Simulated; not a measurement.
# Mo started on a B site in zincblende BN, 216 atoms, charge −1, part 2 of 2

PAW. Earlier steps stand in the parts before.

**3. HSE06 single point**

in.yaml

```yaml
crystal:
  lattice:
    - [10.817386, 0.000000, 0.000000]
    - [0.000000, 10.817386, 0.000000]
    - [0.000000, 0.000000, 10.817386]
  atoms:
    - { symbol: B, position: [0.999911, 0.999940, 0.999763] }
    - { symbol: B, position: [0.000224, 0.000252, 0.333140] }
    - { symbol: B, position: [0.000106, 0.000135, 0.666711] }
    - { symbol: B, position: [0.000006, 0.332957, 0.999499] }
    - { symbol: B, position: [0.999685, 0.332991, 0.333144] }
    - { symbol: B, position: [0.999773, 0.332984, 0.666861] }
    - { symbol: B, position: [0.999724, 0.666838, 0.999712] }
    - { symbol: B, position: [0.000039, 0.666801, 0.333049] }
    - { symbol: B, position: [0.000718, 0.666856, 0.667209] }
    - { symbol: B, position: [0.332939, 0.000041, 0.999500] }
    - { symbol: B, position: [0.332982, 0.999715, 0.333149] }
    - { symbol: B, position: [0.332963, 0.999805, 0.666866] }
    - { symbol: B, position: [0.333111, 0.333130, 0.999476] }
    - { symbol: B, position: [0.328846, 0.328831, 0.335189] }
    - { symbol: B, position: [0.332335, 0.332355, 0.667756] }
    - { symbol: B, position: [0.332228, 0.667453, 0.998479] }
    - { symbol: B, position: [0.329237, 0.667067, 0.329669] }
    - { symbol: B, position: [0.333162, 0.666400, 0.666416] }
    - { symbol: B, position: [0.666815, 0.999750, 0.999717] }
    - { symbol: B, position: [0.666776, 0.000061, 0.333052] }
    - { symbol: B, position: [0.666832, 0.000748, 0.667212] }
    - { symbol: B, position: [0.667417, 0.332257, 0.998493] }
    - { symbol: B, position: [0.667010, 0.329301, 0.329679] }
    - { symbol: B, position: [0.666389, 0.333201, 0.666390] }
    - { symbol: B, position: [0.666055, 0.666080, 0.999562] }
    - { symbol: B, position: [0.673973, 0.673925, 0.336517] }
    - { symbol: B, position: [0.668324, 0.668339, 0.669566] }
    - { symbol: B, position: [0.166505, 0.166532, 0.999759] }
    - { symbol: B, position: [0.164885, 0.164907, 0.333482] }
    - { symbol: B, position: [0.166272, 0.166297, 0.666900] }
    - { symbol: B, position: [0.164878, 0.500257, 0.998130] }
    - { symbol: B, position: [0.166105, 0.499498, 0.332729] }
    - { symbol: B, position: [0.165270, 0.499450, 0.667961] }
    - { symbol: B, position: [0.166270, 0.833675, 0.999524] }
    - { symbol: B, position: [0.165263, 0.834741, 0.332684] }
    - { symbol: B, position: [0.166825, 0.833222, 0.666449] }
    - { symbol: B, position: [0.500231, 0.164921, 0.998150] }
    - { symbol: B, position: [0.499484, 0.166150, 0.332741] }
    - { symbol: B, position: [0.499433, 0.165291, 0.667973] }
    - { symbol: B, position: [0.499481, 0.499508, 0.999372] }
    - { symbol: B, position: [0.499893, 0.499916, 0.666296] }
    - { symbol: B, position: [0.499432, 0.834746, 0.998519] }
    - { symbol: B, position: [0.499889, 0.833057, 0.333145] }
    - { symbol: B, position: [0.500208, 0.836097, 0.669326] }
    - { symbol: B, position: [0.833641, 0.166295, 0.999524] }
    - { symbol: B, position: [0.834702, 0.165296, 0.332684] }
    - { symbol: B, position: [0.833195, 0.166852, 0.666449] }
    - { symbol: B, position: [0.834695, 0.499451, 0.998530] }
    - { symbol: B, position: [0.833064, 0.499905, 0.333137] }
    - { symbol: B, position: [0.836063, 0.500242, 0.669315] }
    - { symbol: B, position: [0.833195, 0.833222, 0.000080] }
    - { symbol: B, position: [0.836066, 0.836090, 0.333465] }
    - { symbol: B, position: [0.834083, 0.834114, 0.667339] }
    - { symbol: B, position: [0.166243, 0.000042, 0.166190] }
    - { symbol: B, position: [0.166459, 0.999750, 0.500067] }
    - { symbol: B, position: [0.166509, 0.999941, 0.833166] }
    - { symbol: B, position: [0.166231, 0.333130, 0.166359] }
    - { symbol: B, position: [0.165239, 0.332255, 0.500670] }
    - { symbol: B, position: [0.166243, 0.332960, 0.833267] }
    - { symbol: B, position: [0.165230, 0.667448, 0.165482] }
    - { symbol: B, position: [0.166307, 0.666084, 0.499316] }
    - { symbol: B, position: [0.166457, 0.666839, 0.832977] }
    - { symbol: B, position: [0.499898, 0.999713, 0.166232] }
    - { symbol: B, position: [0.499797, 0.000065, 0.500031] }
    - { symbol: B, position: [0.499889, 0.000258, 0.833488] }
    - { symbol: B, position: [0.501959, 0.328870, 0.162109] }
    - { symbol: B, position: [0.496429, 0.329276, 0.500294] }
    - { symbol: B, position: [0.499898, 0.332998, 0.832939] }
    - { symbol: B, position: [0.496420, 0.667070, 0.162487] }
    - { symbol: B, position: [0.503272, 0.673972, 0.507226] }
    - { symbol: B, position: [0.499798, 0.666803, 0.833291] }
    - { symbol: B, position: [0.833606, 0.999801, 0.166215] }
    - { symbol: B, position: [0.833954, 0.000748, 0.500085] }
    - { symbol: B, position: [0.833455, 0.000136, 0.833362] }
    - { symbol: B, position: [0.834489, 0.332354, 0.165588] }
    - { symbol: B, position: [0.833142, 0.333192, 0.499630] }
    - { symbol: B, position: [0.833603, 0.332985, 0.833028] }
    - { symbol: B, position: [0.833148, 0.666398, 0.166417] }
    - { symbol: B, position: [0.836302, 0.668337, 0.501564] }
    - { symbol: B, position: [0.833952, 0.666858, 0.833975] }
    - { symbol: B, position: [0.000007, 0.166270, 0.166187] }
    - { symbol: B, position: [0.999727, 0.166484, 0.500066] }
    - { symbol: B, position: [0.999911, 0.166534, 0.833166] }
    - { symbol: B, position: [0.999684, 0.499913, 0.166225] }
    - { symbol: B, position: [0.000038, 0.499819, 0.500027] }
    - { symbol: B, position: [0.000219, 0.499909, 0.833477] }
    - { symbol: B, position: [0.999774, 0.833638, 0.166212] }
    - { symbol: B, position: [0.000719, 0.833983, 0.500086] }
    - { symbol: B, position: [0.000106, 0.833487, 0.833361] }
    - { symbol: B, position: [0.333108, 0.166249, 0.166357] }
    - { symbol: B, position: [0.332231, 0.165259, 0.500679] }
    - { symbol: B, position: [0.332939, 0.166271, 0.833267] }
    - { symbol: B, position: [0.328824, 0.501966, 0.162048] }
    - { symbol: B, position: [0.329277, 0.496444, 0.500276] }
    - { symbol: B, position: [0.332983, 0.499917, 0.832941] }
    - { symbol: B, position: [0.332332, 0.834531, 0.165586] }
    - { symbol: B, position: [0.333165, 0.833178, 0.499632] }
    - { symbol: B, position: [0.332961, 0.833641, 0.833033] }
    - { symbol: B, position: [0.667423, 0.165264, 0.165487] }
    - { symbol: B, position: [0.666052, 0.166330, 0.499309] }
    - { symbol: B, position: [0.666815, 0.166486, 0.832981] }
    - { symbol: B, position: [0.666996, 0.496444, 0.162551] }
    - { symbol: B, position: [0.673951, 0.503281, 0.507157] }
    - { symbol: B, position: [0.666775, 0.499824, 0.833287] }
    - { symbol: B, position: [0.666389, 0.833157, 0.166429] }
    - { symbol: B, position: [0.668322, 0.836343, 0.501566] }
    - { symbol: B, position: [0.666834, 0.833984, 0.833977] }
    - { symbol: N, position: [0.083171, 0.083200, 0.082864] }
    - { symbol: N, position: [0.082483, 0.082506, 0.416729] }
    - { symbol: N, position: [0.083123, 0.083148, 0.750069] }
    - { symbol: N, position: [0.082694, 0.416386, 0.082611] }
    - { symbol: N, position: [0.082759, 0.416117, 0.416691] }
    - { symbol: N, position: [0.082434, 0.416410, 0.750709] }
    - { symbol: N, position: [0.082474, 0.750687, 0.082515] }
    - { symbol: N, position: [0.082954, 0.750431, 0.416578] }
    - { symbol: N, position: [0.083532, 0.750300, 0.749993] }
    - { symbol: N, position: [0.416363, 0.082716, 0.082612] }
    - { symbol: N, position: [0.416098, 0.082795, 0.416703] }
    - { symbol: N, position: [0.416385, 0.082465, 0.750714] }
    - { symbol: N, position: [0.416168, 0.416188, 0.082003] }
    - { symbol: N, position: [0.399489, 0.399448, 0.429552] }
    - { symbol: N, position: [0.416440, 0.416461, 0.749924] }
    - { symbol: N, position: [0.415923, 0.753836, 0.079457] }
    - { symbol: N, position: [0.417373, 0.749806, 0.416298] }
    - { symbol: N, position: [0.416420, 0.750455, 0.750229] }
    - { symbol: N, position: [0.750662, 0.082503, 0.082520] }
    - { symbol: N, position: [0.750407, 0.082977, 0.416577] }
    - { symbol: N, position: [0.750278, 0.083562, 0.749995] }
    - { symbol: N, position: [0.753774, 0.415945, 0.079479] }
    - { symbol: N, position: [0.749798, 0.417394, 0.416291] }
    - { symbol: N, position: [0.750434, 0.416453, 0.750221] }
    - { symbol: N, position: [0.749694, 0.749712, 0.083183] }
    - { symbol: N, position: [0.756140, 0.756172, 0.417817] }
    - { symbol: N, position: [0.751110, 0.751135, 0.751421] }
    - { symbol: N, position: [0.249616, 0.249644, 0.082869] }
    - { symbol: N, position: [0.245633, 0.245661, 0.417117] }
    - { symbol: N, position: [0.249226, 0.249258, 0.750596] }
    - { symbol: N, position: [0.245623, 0.583894, 0.078877] }
    - { symbol: N, position: [0.248107, 0.582520, 0.415751] }
    - { symbol: N, position: [0.249595, 0.583448, 0.750015] }
    - { symbol: N, position: [0.249226, 0.917369, 0.082485] }
    - { symbol: N, position: [0.249597, 0.916785, 0.416678] }
    - { symbol: N, position: [0.249718, 0.916602, 0.749830] }
    - { symbol: N, position: [0.583864, 0.245675, 0.078900] }
    - { symbol: N, position: [0.582501, 0.248146, 0.415768] }
    - { symbol: N, position: [0.583430, 0.249626, 0.750009] }
    - { symbol: N, position: [0.582497, 0.582534, 0.081376] }
    - { symbol: N, position: [0.607352, 0.607335, 0.440574] }
    - { symbol: N, position: [0.583679, 0.583707, 0.750210] }
    - { symbol: N, position: [0.583429, 0.916779, 0.082857] }
    - { symbol: N, position: [0.583676, 0.916982, 0.416931] }
    - { symbol: N, position: [0.583566, 0.918183, 0.751414] }
    - { symbol: N, position: [0.917338, 0.249256, 0.082483] }
    - { symbol: N, position: [0.916757, 0.249622, 0.416677] }
    - { symbol: N, position: [0.916576, 0.249748, 0.749830] }
    - { symbol: N, position: [0.916758, 0.583446, 0.082851] }
    - { symbol: N, position: [0.916962, 0.583703, 0.416930] }
    - { symbol: N, position: [0.918155, 0.583590, 0.751407] }
    - { symbol: N, position: [0.916576, 0.916602, 0.082974] }
    - { symbol: N, position: [0.918158, 0.918179, 0.416819] }
    - { symbol: N, position: [0.917021, 0.917048, 0.750275] }
    - { symbol: N, position: [0.249358, 0.082718, 0.249615] }
    - { symbol: N, position: [0.249263, 0.082503, 0.583917] }
    - { symbol: N, position: [0.249609, 0.083200, 0.916427] }
    - { symbol: N, position: [0.248759, 0.416190, 0.249415] }
    - { symbol: N, position: [0.246211, 0.415949, 0.587045] }
    - { symbol: N, position: [0.249357, 0.416389, 0.915947] }
    - { symbol: N, position: [0.246198, 0.753829, 0.249180] }
    - { symbol: N, position: [0.249931, 0.749716, 0.582947] }
    - { symbol: N, position: [0.249260, 0.750690, 0.915729] }
    - { symbol: N, position: [0.583448, 0.082792, 0.249356] }
    - { symbol: N, position: [0.583321, 0.082978, 0.583663] }
    - { symbol: N, position: [0.583477, 0.082513, 0.915744] }
    - { symbol: N, position: [0.596234, 0.399555, 0.232816] }
    - { symbol: N, position: [0.583052, 0.417419, 0.583019] }
    - { symbol: N, position: [0.583447, 0.416127, 0.916015] }
    - { symbol: N, position: [0.583051, 0.749777, 0.250650] }
    - { symbol: N, position: [0.584572, 0.756176, 0.589398] }
    - { symbol: N, position: [0.583323, 0.750431, 0.916210] }
    - { symbol: N, position: [0.917454, 0.082466, 0.249640] }
    - { symbol: N, position: [0.916743, 0.083561, 0.583529] }
    - { symbol: N, position: [0.916816, 0.083148, 0.916376] }
    - { symbol: N, position: [0.916677, 0.416454, 0.249687] }
    - { symbol: N, position: [0.916972, 0.416449, 0.583684] }
    - { symbol: N, position: [0.917450, 0.416412, 0.915695] }
    - { symbol: N, position: [0.916974, 0.750457, 0.249673] }
    - { symbol: N, position: [0.918164, 0.751133, 0.584360] }
    - { symbol: N, position: [0.916741, 0.750301, 0.916788] }
    - { symbol: N, position: [0.082695, 0.249382, 0.249612] }
    - { symbol: N, position: [0.082477, 0.249289, 0.583913] }
    - { symbol: N, position: [0.083170, 0.249638, 0.916427] }
    - { symbol: N, position: [0.082761, 0.583465, 0.249346] }
    - { symbol: N, position: [0.082952, 0.583347, 0.583660] }
    - { symbol: N, position: [0.082476, 0.583499, 0.915731] }
    - { symbol: N, position: [0.082434, 0.917484, 0.249638] }
    - { symbol: N, position: [0.083533, 0.916765, 0.583529] }
    - { symbol: N, position: [0.083122, 0.916842, 0.916375] }
    - { symbol: N, position: [0.416165, 0.248772, 0.249410] }
    - { symbol: N, position: [0.415924, 0.246234, 0.587061] }
    - { symbol: N, position: [0.416362, 0.249383, 0.915946] }
    - { symbol: N, position: [0.399436, 0.596364, 0.232656] }
    - { symbol: N, position: [0.417368, 0.583069, 0.583059] }
    - { symbol: N, position: [0.416097, 0.583475, 0.916020] }
    - { symbol: N, position: [0.416440, 0.916693, 0.249694] }
    - { symbol: N, position: [0.416421, 0.916999, 0.583683] }
    - { symbol: N, position: [0.416383, 0.917485, 0.915694] }
    - { symbol: N, position: [0.753783, 0.246244, 0.249178] }
    - { symbol: N, position: [0.749693, 0.249955, 0.582942] }
    - { symbol: N, position: [0.750661, 0.249291, 0.915732] }
    - { symbol: N, position: [0.749809, 0.583061, 0.250621] }
    - { symbol: N, position: [0.756140, 0.584593, 0.589394] }
    - { symbol: N, position: [0.750404, 0.583348, 0.916208] }
    - { symbol: N, position: [0.750434, 0.916993, 0.249679] }
    - { symbol: N, position: [0.751110, 0.918194, 0.584361] }
    - { symbol: N, position: [0.750278, 0.916766, 0.916790] }
    - { symbol: Mo, position: [0.510323, 0.510613, 0.343746] }
  symmetry: { detect: false }
kpoints:
  mp_grid: { grid: [1, 1, 1], shift: [0.25, 0.25, 0.25] }
hamiltonian:
  xc: hse06
total_charge: -1
scf:
  occupations: { method: fermi_dirac, width: 0.01 }
output:
  forces: true
  eigenvalues: true
  populations: true
  charged_corrections: { epsilon: 7.1 }
  eigenstates: { kpoints: [[0.25, 0.25, 0.25]], e_range: [-6.0, 6.0], localisation: true }
```

The run is started by

```sh
dft run in.yaml --threads 8 --pin off --max-ram 118750MiB --runs-dir r --events-out ev --progress --plain --backend cuda --devices 0, --max-vram 170GiB
```

The log of this run was not kept. Its report gave:

```tsv
item	value
plane waves	24837
k points	1
bands	654
electrons	876
SCF iterations	24
outer exchange loops	3
free energy (eV)	-63359.8831
E at zero smearing (eV)	-63359.8831
Fermi energy (eV)	15.995
largest force (eV/Å)	0.563 on atom 216
monopole term (eV)	0.266
```

Run time: 61 s. Hardware: 1 × NVIDIA GB200 with 8 threads of Arm Neoverse-V2, shared host; peak host memory 5.9 GiB.

Spacing of the frontier levels at the single k point (¼, ¼, ¼): 1.65 eV (15.169 to 16.815 eV). This point lies off Γ, so the spacing can exceed the gap by much.

The states next to the gap (eigenstates.tsv), from the top filled level:

```tsv
level (eV)	spin	filling	atoms sharing it	main element	its share	largest atom
0.00	both	2.00	2.6	Mo	0.61	Mo216 (0.61)
0.00	both	2.00	2.6	Mo	0.61	Mo216 (0.61)
1.65	both	0.00	63.5	B	0.51	Mo216 (0.10)
1.78	both	0.00	124.4	B	0.56	–
1.78	both	0.00	124.4	B	0.56	–
2.19	both	0.00	74.7	B	0.53	–
```

On these atoms HSE06 leaves forces up to 0.56 eV/Å (on Mo216), as they were relaxed at another level of theory (and may have been on other k points).

**4. What came out**

What follows sums up all 2 parts.

```
             level        time  top filled to lowest empty (eV)
PBEsol, relaxation  14 s (GPU)                             0.54
             HSE06  61 s (GPU)                             1.65
```

```
     quantity                              value
   relaxation  8 recorded steps, 18.00 eV gained
largest shift                      0.47 Å (N148)
```

The relaxation lowers the energy by 18.00 eV; the largest shift is 0.47 Å (N148). At the same k points, PBEsol gives a spacing 1.11 eV smaller than the 1.65 eV of HSE06. In a defect cell this spacing can involve defect levels, so it need not be the gap. Spin–orbit coupling is left out, which matters for the band edges of the heavier elements here.
